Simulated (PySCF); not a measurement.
# C₃H₅BOS: core binding energies at several levels of theory, part 4 of 4

PySCF 2.14.0. Atoms count from 0. Earlier steps stand in the parts before.

## Step 9: X-ray photoelectron lines: SCAN, X2C

What the job is given:

```
{"job": {"kind": "xps", "basis": "def2-TZVP"}, "charge": 0, "multiplicity": 1}
C     -2.635610     1.937242    -0.282303
C     -1.735750     1.155468    -0.040467
B     -0.561457     0.210289     0.234821
O     -0.785633    -0.995149     0.811373
S      1.074126     0.817751    -0.258809
C      2.163943    -0.554469     0.214216
H     -3.437955     2.621853    -0.491189
H      0.010635    -1.521738     0.933072
H      1.949309    -1.463735    -0.367321
H      3.192057    -0.243162    -0.012289
H      2.107122    -0.768267     1.292585
```

Level: delta-SCF UKS SCAN, def2-TZVP on the ionised atom, pcseg-1 elsewhere, spin-free X2C.

The program printed:

```text
ground state, core basis on atom 0 (C), 130 functions
  cycle   1  E = -616.45031874  |g| = 7.04e-01
  cycle   2  E = -616.22878527  |g| = 1.24e+00
  cycle   3  E = -616.53908346  |g| = 2.81e-01
  cycle   4  E = -616.55817341  |g| = 1.01e-01
  cycle   5  E = -616.56014311  |g| = 5.23e-02
  cycle   6  E = -616.56085075  |g| = 9.96e-03
  cycle   7  E = -616.56087747  |g| = 2.94e-03
  cycle   8  E = -616.56087806  |g| = 1.20e-03
  cycle   9  E = -616.56087885  |g| = 3.12e-04
  E(ground) = -616.58577222 Eh
hole in C 1s of atom 0
  cycle   1  E = -605.31132790  |g| = 1.46e+00
  cycle   2  E = -601.19695909  |g| = 2.40e+00
  cycle   3  E = -605.26556423  |g| = 9.27e-01
  cycle   4  E = -605.71364230  |g| = 5.59e-01
  cycle   5  E = -605.79347646  |g| = 3.98e-01
  cycle   6  E = -605.87060351  |g| = 6.46e-02
  cycle   7  E = -605.87383588  |g| = 1.89e-02
  cycle   8  E = -605.87421605  |g| = 1.37e-02
  cycle   9  E = -605.87445109  |g| = 8.09e-03
  cycle  10  E = -605.87457831  |g| = 7.95e-03
  cycle  11  E = -605.87465039  |g| = 4.10e-03
  cycle  12  E = -605.87467949  |g| = 1.51e-03
  cycle  13  E = -605.87468157  |g| = 5.72e-04
  cycle  14  E = -605.87468242  |g| = 3.43e-04
  E(ion) = -605.89829278 Eh   <S^2> = 0.8447   hole on atom = 1.000   binding energy = 290.821 eV
ground state, core basis on atom 1 (C), 130 functions
  cycle   1  E = -616.56095393  |g| = 3.89e-02
  cycle   2  E = -616.55804479  |g| = 1.11e-01
  cycle   3  E = -616.56132404  |g| = 8.34e-03
  cycle   4  E = -616.56134398  |g| = 2.23e-03
  cycle   5  E = -616.56134602  |g| = 9.49e-04
  cycle   6  E = -616.56134761  |g| = 2.86e-04
  E(ground) = -616.58650204 Eh
hole in C 1s of atom 1
  cycle   1  E = -605.32912915  |g| = 1.47e+00
  cycle   2  E = -603.06671670  |g| = 2.15e+00
  cycle   3  E = -605.52270421  |g| = 6.87e-01
  cycle   4  E = -605.67050139  |g| = 6.39e-01
  cycle   5  E = -605.84702685  |g| = 2.45e-01
  cycle   6  E = -605.87596677  |g| = 7.87e-02
  cycle   7  E = -605.87884966  |g| = 2.82e-02
  cycle   8  E = -605.87943379  |g| = 1.46e-02
  cycle   9  E = -605.87974894  |g| = 1.13e-02
  cycle  10  E = -605.88000486  |g| = 7.31e-03
  cycle  11  E = -605.88019615  |g| = 3.56e-03
  cycle  12  E = -605.88021345  |g| = 1.54e-03
  cycle  13  E = -605.88021672  |g| = 1.32e-03
  cycle  14  E = -605.88021945  |g| = 5.37e-04
  cycle  15  E = -605.88021880  |g| = 1.44e-04
  E(ion) = -605.90369545 Eh   <S^2> = 0.8626   hole on atom = 1.000   binding energy = 290.694 eV
ground state, core basis on atom 2 (B), 130 functions
  cycle   1  E = -616.55696267  |g| = 5.10e-02
  cycle   2  E = -616.55383921  |g| = 1.16e-01
  cycle   3  E = -616.55743911  |g| = 2.68e-02
  cycle   4  E = -616.55762864  |g| = 5.01e-03
  cycle   5  E = -616.55763243  |g| = 1.31e-03
  cycle   6  E = -616.55763505  |g| = 3.00e-04
  E(ground) = -616.58254800 Eh
hole in B 1s of atom 2
  cycle   1  E = -608.90007399  |g| = 1.16e+00
  cycle   2  E = -607.34210647  |g| = 1.88e+00
  cycle   3  E = -608.97833084  |g| = 7.31e-01
  cycle   4  E = -609.20298152  |g| = 4.39e-01
  cycle   5  E = -609.28412658  |g| = 1.71e-01
  cycle   6  E = -609.29671832  |g| = 1.01e-01
  cycle   7  E = -609.30322912  |g| = 2.53e-02
  cycle   8  E = -609.30353100  |g| = 1.01e-02
  cycle   9  E = -609.30360940  |g| = 5.70e-03
  cycle  10  E = -609.30365110  |g| = 2.49e-03
  cycle  11  E = -609.30366621  |g| = 1.22e-03
  cycle  12  E = -609.30366887  |g| = 9.17e-04
  cycle  13  E = -609.30367201  |g| = 5.68e-04
  cycle  14  E = -609.30367276  |g| = 4.42e-04
  E(ion) = -609.33084985 Eh   <S^2> = 0.7949   hole on atom = 1.000   binding energy = 197.329 eV
ground state, core basis on atom 3 (O), 130 functions
  cycle   1  E = -616.58355583  |g| = 5.06e-02
  cycle   2  E = -616.58235948  |g| = 9.43e-02
  cycle   3  E = -616.58396439  |g| = 8.19e-03
  cycle   4  E = -616.58397532  |g| = 4.90e-03
  cycle   5  E = -616.58397989  |g| = 2.50e-03
  cycle   6  E = -616.58398126  |g| = 4.64e-04
  E(ground) = -616.60532838 Eh
hole in O 1s of atom 3
  cycle   1  E = -595.94931091  |g| = 2.13e+00
  cycle   2  E = -593.48691342  |g| = 2.48e+00
  cycle   3  E = -596.12796851  |g| = 1.00e+00
  cycle   4  E = -596.50532460  |g| = 6.55e-01
  cycle   5  E = -596.64148086  |g| = 4.17e-01
  cycle   6  E = -596.73173150  |g| = 1.34e-01
  cycle   7  E = -596.74176415  |g| = 4.32e-02
  cycle   8  E = -596.74300818  |g| = 1.40e-02
  cycle   9  E = -596.74313272  |g| = 4.44e-03
  cycle  10  E = -596.74314257  |g| = 1.64e-03
  cycle  11  E = -596.74314330  |g| = 6.56e-04
  cycle  12  E = -596.74314431  |g| = 1.75e-04
  E(ion) = -596.76612676 Eh   <S^2> = 0.7604   hole on atom = 1.000   binding energy = 539.852 eV
ground state, core basis on atom 4 (S), 132 functions
  cycle   1  E = -616.57552280  |g| = 8.45e-02
  cycle   2  E = -616.57285232  |g| = 1.42e-01
  cycle   3  E = -616.57690370  |g| = 1.95e-02
  cycle   4  E = -616.57694331  |g| = 1.47e-02
  cycle   5  E = -616.57699867  |g| = 4.13e-03
  cycle   6  E = -616.57700258  |g| = 9.60e-04
  cycle   7  E = -616.57700276  |g| = 2.49e-04
  E(ground) = -616.58770142 Eh
hole in S 1s of atom 4
  cycle   1  E = -524.31866432  |g| = 3.45e+00
  cycle   2  E = -522.51095870  |g| = 2.31e+00
  cycle   3  E = -515.17798313  |g| = 3.29e+00
  cycle   4  E = -525.27590536  |g| = 4.63e-01
  cycle   5  E = -525.35435245  |g| = 3.15e-01
  cycle   6  E = -525.39327892  |g| = 1.37e-01
  cycle   7  E = -525.40015635  |g| = 5.39e-02
  cycle   8  E = -525.40097790  |g| = 3.89e-02
  cycle   9  E = -525.40168925  |g| = 1.41e-02
  cycle  10  E = -525.40180019  |g| = 2.53e-03
  cycle  11  E = -525.40180483  |g| = 6.74e-04
  cycle  12  E = -525.40180434  |g| = 2.41e-04
  E(ion) = -525.40633035 Eh   <S^2> = 0.7514   hole on atom = 1.000   binding energy = 2481.171 eV
hole in S 2p of atom 4
  cycle   1  E = -609.88181206  |g| = 1.46e+00
  cycle   2  E = -607.91642225  |g| = 1.84e+00
  cycle   3  E = -608.75984154  |g| = 1.49e+00
  cycle   4  E = -610.26681820  |g| = 2.78e-01
  cycle   5  E = -610.30393415  |g| = 1.51e-01
  cycle   6  E = -610.30946426  |g| = 1.25e-01
  cycle   7  E = -610.31604199  |g| = 5.55e-02
  cycle   8  E = -610.31779814  |g| = 1.24e-02
  cycle   9  E = -610.31787502  |g| = 4.43e-03
  cycle  10  E = -610.31788179  |g| = 2.35e-03
  cycle  11  E = -610.31788511  |g| = 7.11e-04
  cycle  12  E = -610.31788450  |g| = 4.35e-04
  E(ion) = -610.33503541 Eh   <S^2> = 0.7545   hole on atom = 1.001   binding energy = 170.144 eV
  2p3/2 = 169.576 eV   2p1/2 = 170.792 eV
ground state, core basis on atom 5 (C), 130 functions
  cycle   1  E = -616.55828404  |g| = 3.11e-02
  cycle   2  E = -616.55787116  |g| = 4.80e-02
  cycle   3  E = -616.55854493  |g| = 5.94e-03
  cycle   4  E = -616.55854884  |g| = 3.74e-03
  cycle   5  E = -616.55855209  |g| = 8.18e-04
  cycle   6  E = -616.55855295  |g| = 5.88e-04
  cycle   7  E = -616.55855385  |g| = 1.03e-04
  E(ground) = -616.58265052 Eh
hole in C 1s of atom 5
  cycle   1  E = -605.26571640  |g| = 1.47e+00
  cycle   2  E = -601.55023412  |g| = 2.44e+00
  cycle   3  E = -603.69238385  |g| = 1.59e+00
  cycle   4  E = -605.75270453  |g| = 3.49e-01
  cycle   5  E = -605.72020993  |g| = 4.23e-01
  cycle   6  E = -605.79939369  |g| = 2.01e-01
  cycle   7  E = -605.82157010  |g| = 3.42e-02
  cycle   8  E = -605.82194526  |g| = 2.20e-02
  cycle   9  E = -605.82216867  |g| = 4.14e-03
  cycle  10  E = -605.82218422  |g| = 2.34e-03
  cycle  11  E = -605.82218803  |g| = 1.03e-03
  cycle  12  E = -605.82218937  |g| = 5.21e-04
  cycle  13  E = -605.82218945  |g| = 1.38e-04
  E(ion) = -605.84679310 Eh   <S^2> = 0.7710   hole on atom = 1.000   binding energy = 292.138 eV
```

It took 40 s on 1 thread of Arm Neoverse V1, shared host; peak memory 0.45 GiB.

The holes in one table. −ε is the ground-state orbital energy:

```
     hole  stands for                environment  ΔSCF (eV; 2p as the shell's mean)  −ε (eV)   ⟨S²⟩
C1s on C0          C0     terminal alkyne carbon                             290.82    273.7  0.845
C1s on C1          C1              alkyne carbon                  290.69 (doubtful)    273.3  0.863
B1s on B2          B2    boron bonded to C, O, S                             197.33    181.4  0.795
O1s on O3          O3      oxygen bonded to B, H                             539.85    517.5  0.760
S1s on S4          S4      sulfur bonded to C, B                            2481.17   2416.2  0.751
S2p on S4          S4      sulfur bonded to C, B                             169.98    158.3  0.755
C1s on C5          C5  methyl carbon bonded to S                             292.14    274.9  0.771
```

Doubtful: the ion did not converge, its hole moved, or its ⟨S²⟩ is well above 0.75. Rows just under that mark are hardly safer.

With the spin-orbit splitting: S4 2p3/2 169.58, 2p1/2 170.79 eV. The table gives each 2p level as the mean over the whole 2p shell (two parts 2p3/2, one part 2p1/2), which differs a little from the single hole in the log.

## Step 10: X-ray photoelectron lines: SCAN, non-relativistic

Same as in step 9 but for these lines:

```diff
@@ -1,2 +1,2 @@
-{"job": {"kind": "xps", "basis": "def2-TZVP"}, "charge": 0, "multiplicity": 1}
+{"job": {"kind": "xps", "x2c": false}, "charge": 0, "multiplicity": 1}
 C     -2.635610     1.937242    -0.282303
```

With the program's defaults for keys left out, this is: delta-SCF UKS SCAN, pcX-2 on the ionised atom, pcseg-1 elsewhere, non-relativistic.

The program printed:

```text
ground state, core basis on atom 0 (C), 144 functions
  cycle   1  E = -615.38011238  |g| = 7.04e-01
  cycle   2  E = -615.16089713  |g| = 1.23e+00
  cycle   3  E = -615.46756741  |g| = 2.80e-01
  cycle   4  E = -615.48620585  |g| = 1.03e-01
  cycle   5  E = -615.48815111  |g| = 5.57e-02
  cycle   6  E = -615.48895221  |g| = 9.81e-03
  cycle   7  E = -615.48897934  |g| = 2.94e-03
  cycle   8  E = -615.48897806  |g| = 1.21e-03
  cycle   9  E = -615.48898208  |g| = 3.22e-04
  E(ground) = -615.51371997 Eh
hole in C 1s of atom 0
  cycle   1  E = -604.24145258  |g| = 1.50e+00
  cycle   2  E = -600.06284683  |g| = 2.57e+00
  cycle   3  E = -604.30178338  |g| = 8.67e-01
  cycle   4  E = -604.59267925  |g| = 6.79e-01
  cycle   5  E = -604.77058571  |g| = 3.24e-01
  cycle   6  E = -604.81972901  |g| = 5.81e-02
  cycle   7  E = -604.82176188  |g| = 2.34e-02
  cycle   8  E = -604.82217531  |g| = 1.85e-02
  cycle   9  E = -604.82249674  |g| = 1.01e-02
  cycle  10  E = -604.82261548  |g| = 8.30e-03
  cycle  11  E = -604.82272051  |g| = 3.21e-03
  cycle  12  E = -604.82273892  |g| = 1.36e-03
  cycle  13  E = -604.82274056  |g| = 8.45e-04
  cycle  14  E = -604.82274069  |g| = 3.56e-04
  E(ion) = -604.84642272 Eh   <S^2> = 0.8526   hole on atom = 1.000   binding energy = 290.272 eV
ground state, core basis on atom 1 (C), 144 functions
  cycle   1  E = -615.48887657  |g| = 5.21e-02
  cycle   2  E = -615.48639023  |g| = 1.03e-01
  cycle   3  E = -615.48901986  |g| = 2.65e-02
  cycle   4  E = -615.48919750  |g| = 7.88e-03
  cycle   5  E = -615.48921508  |g| = 1.19e-03
  cycle   6  E = -615.48921601  |g| = 3.52e-04
  E(ground) = -615.51416772 Eh
hole in C 1s of atom 1
  cycle   1  E = -604.25882960  |g| = 1.50e+00
  cycle   2  E = -601.88964085  |g| = 2.33e+00
  cycle   3  E = -604.49353591  |g| = 6.63e-01
  cycle   4  E = -604.50693524  |g| = 7.44e-01
  cycle   5  E = -604.80227135  |g| = 2.08e-01
  cycle   6  E = -604.82102918  |g| = 1.13e-01
  cycle   7  E = -604.82590694  |g| = 3.84e-02
  cycle   8  E = -604.82674304  |g| = 1.90e-02
  cycle   9  E = -604.82716271  |g| = 1.18e-02
  cycle  10  E = -604.82746509  |g| = 7.28e-03
  cycle  11  E = -604.82761920  |g| = 3.70e-03
  cycle  12  E = -604.82763888  |g| = 1.31e-03
  cycle  13  E = -604.82764100  |g| = 7.46e-04
  cycle  14  E = -604.82764155  |g| = 3.47e-04
  E(ion) = -604.85110594 Eh   <S^2> = 0.8718   hole on atom = 1.000   binding energy = 290.157 eV
ground state, core basis on atom 2 (B), 144 functions
  cycle   1  E = -615.48195052  |g| = 5.37e-02
  cycle   2  E = -615.47955506  |g| = 1.02e-01
  cycle   3  E = -615.48219836  |g| = 3.23e-02
  cycle   4  E = -615.48244165  |g| = 1.23e-02
  cycle   5  E = -615.48248283  |g| = 1.93e-03
  cycle   6  E = -615.48248413  |g| = 3.17e-04
  E(ground) = -615.50807001 Eh
hole in B 1s of atom 2
  cycle   1  E = -607.82494893  |g| = 1.18e+00
  cycle   2  E = -606.16934480  |g| = 2.03e+00
  cycle   3  E = -607.97016397  |g| = 6.70e-01
  cycle   4  E = -608.11654366  |g| = 4.87e-01
  cycle   5  E = -608.22609765  |g| = 1.55e-01
  cycle   6  E = -608.23573132  |g| = 9.23e-02
  cycle   7  E = -608.24123434  |g| = 3.06e-02
  cycle   8  E = -608.24169297  |g| = 1.12e-02
  cycle   9  E = -608.24176969  |g| = 5.96e-03
  cycle  10  E = -608.24180501  |g| = 2.64e-03
  cycle  11  E = -608.24181868  |g| = 1.28e-03
  cycle  12  E = -608.24182173  |g| = 1.01e-03
  cycle  13  E = -608.24182500  |g| = 6.24e-04
  cycle  14  E = -608.24182797  |g| = 4.68e-04
  E(ion) = -608.26877292 Eh   <S^2> = 0.8032   hole on atom = 1.000   binding energy = 196.991 eV
ground state, core basis on atom 3 (O), 144 functions
  cycle   1  E = -615.51223874  |g| = 6.67e-02
  cycle   2  E = -615.51117793  |g| = 8.99e-02
  cycle   3  E = -615.51253774  |g| = 2.35e-02
  cycle   4  E = -615.51262272  |g| = 6.89e-03
  cycle   5  E = -615.51263709  |g| = 1.10e-03
  cycle   6  E = -615.51263495  |g| = 6.93e-04
  cycle   7  E = -615.51263672  |g| = 2.23e-04
  E(ground) = -615.53394981 Eh
hole in O 1s of atom 3
  cycle   1  E = -594.89085010  |g| = 2.22e+00
  cycle   2  E = -592.37991633  |g| = 2.71e+00
  cycle   3  E = -595.16942397  |g| = 9.40e-01
  cycle   4  E = -595.42735387  |g| = 7.00e-01
  cycle   5  E = -595.62011335  |g| = 3.89e-01
  cycle   6  E = -595.69781246  |g| = 1.31e-01
  cycle   7  E = -595.70709041  |g| = 4.42e-02
  cycle   8  E = -595.70837860  |g| = 1.49e-02
  cycle   9  E = -595.70852051  |g| = 4.33e-03
  cycle  10  E = -595.70852930  |g| = 1.65e-03
  cycle  11  E = -595.70853214  |g| = 6.42e-04
  cycle  12  E = -595.70853133  |g| = 1.76e-04
  E(ion) = -595.73113476 Eh   <S^2> = 0.7611   hole on atom = 1.000   binding energy = 538.862 eV
ground state, core basis on atom 4 (S), 155 functions
  cycle   1  E = -615.51446185  |g| = 8.42e-02
  cycle   2  E = -615.51213858  |g| = 1.36e-01
  cycle   3  E = -615.51558330  |g| = 1.66e-02
  cycle   4  E = -615.51561489  |g| = 8.82e-03
  cycle   5  E = -615.51563140  |g| = 4.87e-03
  cycle   6  E = -615.51563454  |g| = 1.45e-03
  cycle   7  E = -615.51563809  |g| = 1.26e-04
  E(ground) = -615.52665240 Eh
hole in S 1s of atom 4
  cycle   1  E = -523.57079273  |g| = 5.04e+00
  cycle   2  E = -521.89267817  |g| = 2.62e+00
  cycle   3  E = -508.57773738  |g| = 3.58e+00
  cycle   4  E = -524.69289195  |g| = 4.14e-01
  cycle   5  E = -524.41797174  |g| = 8.05e-01
  cycle   6  E = -524.77454205  |g| = 9.60e-02
  cycle   7  E = -524.77691449  |g| = 7.47e-02
  cycle   8  E = -524.77939268  |g| = 2.91e-02
  cycle   9  E = -524.77970784  |g| = 1.08e-02
  cycle  10  E = -524.77976118  |g| = 1.91e-03
  cycle  11  E = -524.77976305  |g| = 4.64e-04
  E(ion) = -524.78166323 Eh   <S^2> = 0.7515   hole on atom = 1.000   binding energy = 2469.297 eV
hole in S 2p of atom 4
  cycle   1  E = -608.82887754  |g| = 1.52e+00
  cycle   2  E = -606.94239581  |g| = 1.88e+00
  cycle   3  E = -607.72945422  |g| = 1.48e+00
  cycle   4  E = -609.22264768  |g| = 2.87e-01
  cycle   5  E = -609.26009773  |g| = 1.44e-01
  cycle   6  E = -609.26233987  |g| = 1.40e-01
  cycle   7  E = -609.27060162  |g| = 6.08e-02
  cycle   8  E = -609.27266287  |g| = 1.24e-02
  cycle   9  E = -609.27273049  |g| = 5.36e-03
  cycle  10  E = -609.27274079  |g| = 2.46e-03
  cycle  11  E = -609.27274373  |g| = 7.32e-04
  cycle  12  E = -609.27274412  |g| = 4.66e-04
  E(ion) = -609.28930773 Eh   <S^2> = 0.7548   hole on atom = 1.001   binding energy = 169.727 eV
  2p3/2 = 169.161 eV   2p1/2 = 170.383 eV
ground state, core basis on atom 5 (C), 144 functions
  cycle   1  E = -615.48535481  |g| = 4.45e-02
  cycle   2  E = -615.48507456  |g| = 4.00e-02
  cycle   3  E = -615.48543105  |g| = 1.85e-02
  cycle   4  E = -615.48551486  |g| = 6.65e-03
  cycle   5  E = -615.48552550  |g| = 6.24e-04
  cycle   6  E = -615.48552518  |g| = 2.34e-04
  E(ground) = -615.50951366 Eh
hole in C 1s of atom 5
  cycle   1  E = -604.19460789  |g| = 1.50e+00
  cycle   2  E = -600.47163682  |g| = 2.59e+00
  cycle   3  E = -602.92378907  |g| = 1.48e+00
  cycle   4  E = -604.69894368  |g| = 3.45e-01
  cycle   5  E = -604.66944994  |g| = 4.21e-01
  cycle   6  E = -604.74496857  |g| = 1.98e-01
  cycle   7  E = -604.76631900  |g| = 3.82e-02
  cycle   8  E = -604.76683320  |g| = 2.24e-02
  cycle   9  E = -604.76705362  |g| = 4.34e-03
  cycle  10  E = -604.76706809  |g| = 2.20e-03
  cycle  11  E = -604.76707252  |g| = 9.89e-04
  cycle  12  E = -604.76707248  |g| = 5.36e-04
  cycle  13  E = -604.76707413  |g| = 1.36e-04
  E(ion) = -604.79189908 Eh   <S^2> = 0.7728   hole on atom = 1.000   binding energy = 291.641 eV
```

Run time: 42 s. Hardware: 1 thread of Arm Neoverse V1, shared host; peak memory 0.61 GiB.

Binding energies by hole, beside the orbital energy of the ground state; the difference holds orbital relaxation and, for a density functional, its self-interaction error:

```
     hole  stands for                environment  ΔSCF (eV; 2p as the shell's mean)  −ε (eV)   ⟨S²⟩
C1s on C0          C0     terminal alkyne carbon                  290.27 (doubtful)    273.7  0.853
C1s on C1          C1              alkyne carbon                  290.16 (doubtful)    273.3  0.872
B1s on B2          B2    boron bonded to C, O, S                             196.99    181.5  0.803
O1s on O3          O3      oxygen bonded to B, H                             538.86    517.2  0.761
S1s on S4          S4      sulfur bonded to C, B                            2469.30   2407.6  0.752
S2p on S4          S4      sulfur bonded to C, B                             169.57    158.2  0.755
C1s on C5          C5  methyl carbon bonded to S                             291.64    274.9  0.773
```

Doubtful: the ion did not converge, its hole moved, or its ⟨S²⟩ is well above 0.75.

With the spin-orbit splitting: S4 2p3/2 169.16, 2p1/2 170.38 eV. The table gives each 2p level as the mean over the whole 2p shell (two parts 2p3/2, one part 2p1/2), which differs a little from the single hole in the log.

## Step 11: Outcome

This closing draws on all 4 parts.

| quantity | value |
| --- | --- |
| rotational constants (main isotopes) | 5.86, 1.77, 1.37 GHz |
| B1s binding energies, SCAN/pcX-2 | B2 197.04 eV |
| O1s binding energies, SCAN/pcX-2 | O3 539.24 eV |
| S1s binding energies, SCAN/pcX-2 | S4 2477.02 eV |
| S2p binding energies, SCAN/pcX-2 | S4 169.54 eV |
| C1s binding energies, SCAN/pcX-2 (standing for 1 of 3 atoms) | C5 291.74 eV |
| C1s binding energies, B3LYP/pcX-2 | C5 291.79, C0 290.58, C1 290.43 eV |
| B1s binding energies, B3LYP/pcX-2 | B2 197.35 eV |
| O1s binding energies, B3LYP/pcX-2 | O3 539.04 eV |
| S1s binding energies, B3LYP/pcX-2 | S4 2474.92 eV |
| S2p binding energies, B3LYP/pcX-2 | S4 169.34 eV |
| C1s binding energies, PBE0/pcX-2 | C5 291.28, C0 290.05, C1 289.92 eV |
| B1s binding energies, PBE0/pcX-2 | B2 196.74 eV |
| O1s binding energies, PBE0/pcX-2 | O3 538.55 eV |
| S1s binding energies, PBE0/pcX-2 | S4 2474.32 eV |
| S2p binding energies, PBE0/pcX-2 | S4 169.18 eV |
| C1s binding energies, PBE/pcX-2 | C5 290.86, C0 289.54, C1 289.45 eV |
| B1s binding energies, PBE/pcX-2 | B2 196.07 eV |
| O1s binding energies, PBE/pcX-2 | O3 538.19 eV |
| S1s binding energies, PBE/pcX-2 | S4 2472.94 eV |
| S2p binding energies, PBE/pcX-2 | S4 168.76 eV |
| O1s binding energies, HF/pcX-2 | O3 538.79 eV |
| S1s binding energies, HF/pcX-2 | S4 2477.91 eV |
| S2p binding energies, HF/pcX-2 | S4 169.04 eV |
| C1s binding energies, HF/pcX-2 (standing for 1 of 3 atoms) | C5 291.63 eV |
| C1s binding energies, SCAN/pcX-1 (standing for 2 of 3 atoms) | C5 291.75, C0 290.44 eV |
| B1s binding energies, SCAN/pcX-1 | B2 197.06 eV |
| O1s binding energies, SCAN/pcX-1 | O3 539.35 eV |
| S1s binding energies, SCAN/pcX-1 | S4 2477.06 eV |
| S2p binding energies, SCAN/pcX-1 | S4 169.68 eV |
| C1s binding energies, SCAN/def2-TZVP (standing for 2 of 3 atoms) | C5 292.14, C0 290.82 eV |
| B1s binding energies, SCAN/def2-TZVP | B2 197.33 eV |
| O1s binding energies, SCAN/def2-TZVP | O3 539.85 eV |
| S1s binding energies, SCAN/def2-TZVP | S4 2481.17 eV |
| S2p binding energies, SCAN/def2-TZVP | S4 169.98 eV |
| B1s binding energies, SCAN/pcX-2, non-relativistic | B2 196.99 eV |
| O1s binding energies, SCAN/pcX-2, non-relativistic | O3 538.86 eV |
| S1s binding energies, SCAN/pcX-2, non-relativistic | S4 2469.30 eV |
| S2p binding energies, SCAN/pcX-2, non-relativistic | S4 169.57 eV |
| C1s binding energies, SCAN/pcX-2, non-relativistic (standing for 1 of 3 atoms) | C5 291.64 eV |

Single values in the summary come from the first sound run of each kind (SCAN/pcX-2), which need not be the best level. The start of the PBE0/def2-SVP relaxation was shaken at random by about 0.01 Å, so part of the energy gained, and of the first lengths quoted, undoes that. Relaxing lowered the energy by 0.228 eV in 4 steps; the close pair that moved most is C0–C1, from 1.169 to 1.216 Å. No frequency check was run at this level, so the end point may be a saddle. At B3LYP/pcX-2: The C1s levels kept as sound span 1.35 eV, from C1 (alkyne carbon) up to C5 (methyl carbon bonded to S). At PBE0/pcX-2: The C1s levels kept as sound span 1.36 eV, from C1 (alkyne carbon) up to C5 (methyl carbon bonded to S). At PBE/pcX-2: The C1s levels kept as sound span 1.40 eV, from C1 (alkyne carbon) up to C5 (methyl carbon bonded to S). At SCAN/pcX-1: The C1s levels kept as sound span 1.31 eV, from C0 (terminal alkyne carbon) up to C5 (methyl carbon bonded to S). Only 2 of the 3 C atoms are covered by sound results. At SCAN/def2-TZVP: C5 (methyl carbon bonded to S) binds its C1s electron 1.32 eV more tightly than C0 (terminal alkyne carbon).
